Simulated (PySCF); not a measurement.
# H₃PtS₃−: ligand-field states, part 2 of 2

PySCF 2.14.0. Atoms count from 0. The steps go on from the part before.

## Step 5: Ligand-field states: state-averaged CASSCF (pyramidal angle at 105°)

What the job is given:

```
{"job": {"kind": "lf", "basis": {"metal": "x2c-TZVPall", "ligand": "x2c-SVPall"}, "nevpt": true, "reuse": true}, "charge": -1, "metal": "Pt", "open_shell": "d8"}
Pt     0.000000     0.000000     0.000000
S      2.279585     0.000000    -0.610813
H      2.521066     1.320000    -0.675518
S     -1.139792     1.974178    -0.610813
H     -2.403687     1.523308    -0.675518
S     -1.139792    -1.974178    -0.610813
H     -0.117380    -2.843308    -0.675518
```

Method: state-averaged CASSCF of the metal d shell, SC-NEVPT2 on the averaged canonical orbitals, state-interaction spin-orbit coupling.

The program printed:

```text
basis functions 150, electrons 130, active (8e, 5o)
start from the orbitals of the previous structure
stage 1: DIIS on the effective Fock matrix, level shift 0.30
cycle   1  E = -19609.6902897164  dE = -1.961e+04  max|g| = 4.121e+01
cycle   2  E = -19610.1978399328  dE = -5.076e-01  max|g| = 2.183e-01
cycle   3  E = -19610.2445709584  dE = -4.673e-02  max|g| = 6.772e-02
cycle   4  E = -19610.2541474157  dE = -9.576e-03  max|g| = 4.478e-02
cycle   5  E = -19610.2563519319  dE = -2.205e-03  max|g| = 2.343e-02
cycle   6  E = -19610.2571526250  dE = -8.007e-04  max|g| = 1.405e-02
cycle   7  E = -19610.2574378204  dE = -2.852e-04  max|g| = 8.289e-03
cycle   8  E = -19610.2575569457  dE = -1.191e-04  max|g| = 5.772e-03
cycle   9  E = -19610.2575983446  dE = -4.140e-05  max|g| = 3.900e-03
cycle  10  E = -19610.2576132990  dE = -1.495e-05  max|g| = 2.564e-03
...
cycle  32  E = -19610.2576209597  dE =  7.967e-10  max|g| = 1.532e-05
cycle  33  E = -19610.2576209583  dE =  1.404e-09  max|g| = 2.029e-05
cycle  34  E = -19610.2576209558  dE =  2.423e-09  max|g| = 2.728e-05
cycle  35  E = -19610.2576209520  dE =  3.874e-09  max|g| = 3.585e-05
cycle  36  E = -19610.2576209455  dE =  6.454e-09  max|g| = 4.654e-05
cycle  37  E = -19610.2576209350  dE =  1.048e-08  max|g| = 5.977e-05
cycle  38  E = -19610.2576209177  dE =  1.731e-08  max|g| = 7.737e-05
cycle  39  E = -19610.2576208879  dE =  2.985e-08  max|g| = 1.010e-04
cycle  40  E = -19610.2576208381  dE =  4.983e-08  max|g| = 1.311e-04
stage 2: quasi-Newton rotations from the point of smallest gradient
cycle  42  E = -19610.2576209621  dE = -7.858e-10  max|g| = 6.713e-06
converged average energy = -19610.2576209621

 mult deg   label        CASSCF/cm-1   NEVPT2/cm-1
   3   1   3A                  0.0           0.0
   1   2   1E               8680.9        6637.9
   3   1   3A               7251.2        9186.2
   3   2   3E               6903.6       11048.7
   1   1   1A              13864.1       11984.6
   3   2   3E               9961.6       13996.4
   3   1   3A              13377.4       14631.3
   1   2   1E              13769.1       17134.1
   1   1   1A              17405.0       17275.9
   3   1   3A              14084.3       17815.6
   1   1   1A              17229.0       17854.8
   1   2   1E              18432.2       19746.1
   3   2   3E              21406.6       25653.7
   1   2   1E              25277.6       27583.1
   1   2   1E              28539.8       33036.4
   1   1   1A              30148.8       35101.1
   1   1   1A              44736.6       44520.2

spin-orbit levels / cm-1
      0.00  x2  3A 0.84 3A 0.08 3E 0.04
    101.42  x1  3A 0.85 3E 0.11
   5160.37  x2  1E 0.61 3A 0.16 3E 0.14
   8043.72  x1  3A 0.47 3E 0.25 3E 0.21
   9130.94  x2  3E 0.45 3E 0.41 1E 0.05
  10073.73  x1  3E 0.37 3A 0.22 3A 0.15
  10073.74  x1  3E 0.37 3A 0.22 3A 0.15
  10297.29  x1  3E 0.49 1A 0.32 3A 0.12
  10653.32  x1  3E 0.32 3A 0.26 1A 0.19
  11827.60  x2  3A 0.29 3E 0.20 1E 0.18
  14458.00  x1  3E 0.52 3A 0.43
  14588.90  x1  3E 0.44 3A 0.20 3A 0.14
  16057.53  x2  3A 0.56 1E 0.15 3E 0.07
  16304.37  x1  3E 0.67 3E 0.20 3A 0.09
  17909.54  x2  3E 0.40 3E 0.33 3A 0.17
  18747.41  x2  1E 0.26 3A 0.25 3A 0.15
  19036.83  x1  3A 0.38 3A 0.32 1A 0.20
  19960.33  x2  3E 0.54 3E 0.18 1E 0.09
  20376.79  x1  1A 0.61 3E 0.22 1A 0.08
  21458.83  x1  1A 0.83 3E 0.11
  22278.33  x2  1E 0.27 3E 0.18 3A 0.17
  23679.45  x1  3E 0.26 3A 0.22 3E 0.16
  25238.34  x2  1E 0.45 3A 0.18 3E 0.11
  27440.32  x2  3E 0.51 1E 0.29 1E 0.15
  28546.64  x1  3E 0.52 3A 0.18 1A 0.11
  29426.74  x2  3E 0.74 3A 0.08 1E 0.06
  29623.75  x1  3E 0.99
  33533.11  x2  1E 0.54 3E 0.30 1E 0.06
  36907.99  x2  1E 0.90 3E 0.04 3A 0.03
  38519.94  x1  1A 0.95
```

Run time: 16 s. Hardware: 1 thread of Arm Neoverse V2, shared host; peak memory 0.41 GiB.

Warnings kept with the result: strongly covalent, metal-shell active space is small for this complex.

In short:

```csv
quantity,value
spin-orbit constant ζ,3536 cm⁻¹
```

Powder susceptibility:

```
T (K)  χT (cm³ K/mol)  μ(eff)
    2           0.883    2.66
   20           1.062    2.91
  100           1.461    3.42
  300           1.563    3.54
```

## Step 6: Ligand-field states: state-averaged CASSCF (pyramidal angle at 110°)

What the job is given:

```
{"job": {"kind": "lf", "basis": {"metal": "x2c-TZVPall", "ligand": "x2c-SVPall"}, "nevpt": true, "reuse": true}, "charge": -1, "metal": "Pt", "open_shell": "d8"}
Pt     0.000000     0.000000     0.000000
S      2.217675     0.000000    -0.807168
H      2.452598     1.320000    -0.892673
S     -1.108837     1.920563    -0.807168
H     -2.369452     1.464012    -0.892673
S     -1.108837    -1.920563    -0.807168
H     -0.083145    -2.784012    -0.892673
```

Level: state-averaged CASSCF of the metal d shell, SC-NEVPT2 on the averaged canonical orbitals, state-interaction spin-orbit coupling.

The program printed:

```text
basis functions 150, electrons 130, active (8e, 5o)
start from the orbitals of the previous structure
stage 1: DIIS on the effective Fock matrix, level shift 0.30
cycle   1  E = -19609.6607609418  dE = -1.961e+04  max|g| = 4.322e+01
cycle   2  E = -19610.1863387545  dE = -5.256e-01  max|g| = 1.981e-01
cycle   3  E = -19610.2330760170  dE = -4.674e-02  max|g| = 6.940e-02
cycle   4  E = -19610.2425218435  dE = -9.446e-03  max|g| = 3.570e-02
cycle   5  E = -19610.2447294157  dE = -2.208e-03  max|g| = 2.178e-02
cycle   6  E = -19610.2455432686  dE = -8.139e-04  max|g| = 1.174e-02
cycle   7  E = -19610.2458396530  dE = -2.964e-04  max|g| = 7.701e-03
cycle   8  E = -19610.2459645402  dE = -1.249e-04  max|g| = 5.910e-03
cycle   9  E = -19610.2460081592  dE = -4.362e-05  max|g| = 4.054e-03
cycle  10  E = -19610.2460241985  dE = -1.604e-05  max|g| = 2.735e-03
cycle  11  E = -19610.2460296013  dE = -5.403e-06  max|g| = 1.885e-03
cycle  12  E = -19610.2460315862  dE = -1.985e-06  max|g| = 1.188e-03
cycle  13  E = -19610.2460324020  dE = -8.159e-07  max|g| = 7.291e-04
cycle  14  E = -19610.2460326616  dE = -2.596e-07  max|g| = 4.853e-04
cycle  15  E = -19610.2460327503  dE = -8.869e-08  max|g| = 3.063e-04
cycle  16  E = -19610.2460327974  dE = -4.709e-08  max|g| = 1.834e-04
cycle  17  E = -19610.2460328189  dE = -2.158e-08  max|g| = 1.031e-04
cycle  18  E = -19610.2460328248  dE = -5.897e-09  max|g| = 6.121e-05
cycle  19  E = -19610.2460328268  dE = -1.946e-09  max|g| = 3.812e-05
cycle  20  E = -19610.2460328276  dE = -8.149e-10  max|g| = 2.399e-05
cycle  21  E = -19610.2460328282  dE = -5.966e-10  max|g| = 1.402e-05
cycle  22  E = -19610.2460328285  dE = -3.383e-10  max|g| = 8.260e-06
converged average energy = -19610.2460328285

 mult deg   label        CASSCF/cm-1   NEVPT2/cm-1
   3   1   3A                  0.0           0.0
   1   2   1E               8741.9        6658.7
   3   1   3A               8910.7       11521.3
   3   2   3E               8124.3       12474.9
   1   1   1A              14854.4       12646.5
   3   2   3E              12084.4       16066.2
   3   1   3A              15032.9       16947.0
   1   2   1E              15392.3       18726.9
   1   1   1A              18478.4       19186.7
   1   1   1A              19032.4       20235.7
   1   2   1E              20375.3       21895.6
   3   1   3A              17861.6       22523.0
   3   2   3E              22975.2       27460.2
   1   2   1E              28262.9       31700.1
   1   2   1E              30293.9       34864.2
   1   1   1A              31920.5       37263.6
   1   1   1A              46626.6       46243.2

spin-orbit levels / cm-1
      0.00  x2  3A 0.88 3A 0.06 3E 0.04
     50.07  x1  3A 0.88 3E 0.09
   5587.81  x2  1E 0.74 3E 0.11 3A 0.10
   9939.49  x1  3A 0.44 3E 0.29 3E 0.20
  10635.93  x2  3E 0.43 3E 0.35 3A 0.09
  10855.21  x1  1A 0.51 3E 0.32 3A 0.14
  11053.11  x2  3E 0.47 3A 0.19 3A 0.12
  13017.67  x1  3E 0.54 1A 0.14 3E 0.14
  13406.73  x2  3A 0.31 3E 0.22 1E 0.18
  16102.79  x1  3E 0.57 3A 0.42
  17353.90  x1  3A 0.28 1A 0.25 3E 0.19
  18129.69  x1  3E 0.69 3A 0.14 3E 0.11
  18626.52  x2  3A 0.39 1E 0.14 3E 0.12
  19524.21  x2  1E 0.27 3E 0.24 3A 0.15
  19988.33  x1  3A 0.70 3E 0.11 1A 0.09
  20408.99  x2  3E 0.51 3A 0.18 1E 0.13
  21323.75  x1  1A 0.59 3E 0.23 1A 0.07
  21924.80  x2  3E 0.47 3E 0.18 1E 0.11
  23481.78  x1  1A 0.87 3E 0.11
  24840.52  x2  1E 0.65 3A 0.12 3A 0.07
  26690.77  x1  3A 0.36 3E 0.36 3E 0.11
  27323.23  x2  3A 0.48 1E 0.19 3E 0.12
  29628.82  x2  3E 0.67 1E 0.18 1E 0.11
  30705.78  x1  3E 0.38 3A 0.26 1A 0.17
  30962.36  x1  3E 0.98
  31160.46  x2  3E 0.69 1E 0.08 1E 0.08
  36662.76  x2  1E 0.65 3E 0.19 1E 0.05
  38636.08  x2  1E 0.85 3E 0.05 1E 0.03
  40652.48  x1  1A 0.92
  51896.33  x1  1A 0.85 3E 0.12
```

Run time: 11 s. Hardware: 1 thread of Arm Neoverse V2, shared host; peak memory 0.41 GiB.

Warnings kept with the result: strongly covalent, metal-shell active space is small for this complex.

From this job:

```
             quantity      value
spin-orbit constant ζ  3545 cm⁻¹
```

Powder susceptibility:

```
T (K)  χT (cm³ K/mol)  μ(eff)
    2           0.824    2.57
   20           1.165    3.05
  100           1.481    3.44
  300           1.526    3.49
```

## Step 7: The runs side by side

From the NEVPT2 states (cm⁻¹; the spread is that of the fitted one-electron ligand-field levels):

```csv
step,setting,ground state,next state,orbital spread,Racah B,ζ,"μ(eff), 300 K"
2,as given,3A',3A'' at 1372,11297,592,3516,3.18
3,pyramidal angle at 95,3A,3A at 3958,10510,615,3519,3.59
4,pyramidal angle at 100,3A,1E at 6409,10662,620,3526,3.58
5,pyramidal angle at 105,3A,1E at 6638,11191,595,3536,3.54
6,pyramidal angle at 110,3A,1E at 6659,11565,606,3545,3.49
```

## Step 8: Outcome

The summary covers parts 1 to 2.

```
                                                         quantity       value
            spin-orbit constant ζ (step 2, state-averaged CASSCF)   3516 cm⁻¹
ground multiplicity, μ(eff) at 300 K (step 2, 3 donors at 2.36 Å)  3, 3.18 μB
ground multiplicity, μ(eff) at 300 K (step 3, 3 donors at 2.36 Å)  3, 3.59 μB
ground multiplicity, μ(eff) at 300 K (step 4, 3 donors at 2.36 Å)  3, 3.58 μB
ground multiplicity, μ(eff) at 300 K (step 5, 3 donors at 2.36 Å)  3, 3.54 μB
ground multiplicity, μ(eff) at 300 K (step 6, 3 donors at 2.36 Å)  3, 3.49 μB
```

**Reading.** In step 2, χT goes from 0.01 at 2 K to 1.26 cm³ K/mol at 300 K, as higher levels fill or mix in. The spread of the ligand-field levels runs from 10510 cm⁻¹ (pyramidal angle at 95) to 11565 cm⁻¹ (pyramidal angle at 110); μ(eff) at 300 K: 3.18 to 3.59 μB. The bonding is strongly covalent, and an active space of the metal's shell alone is small for it, so these values are rough.
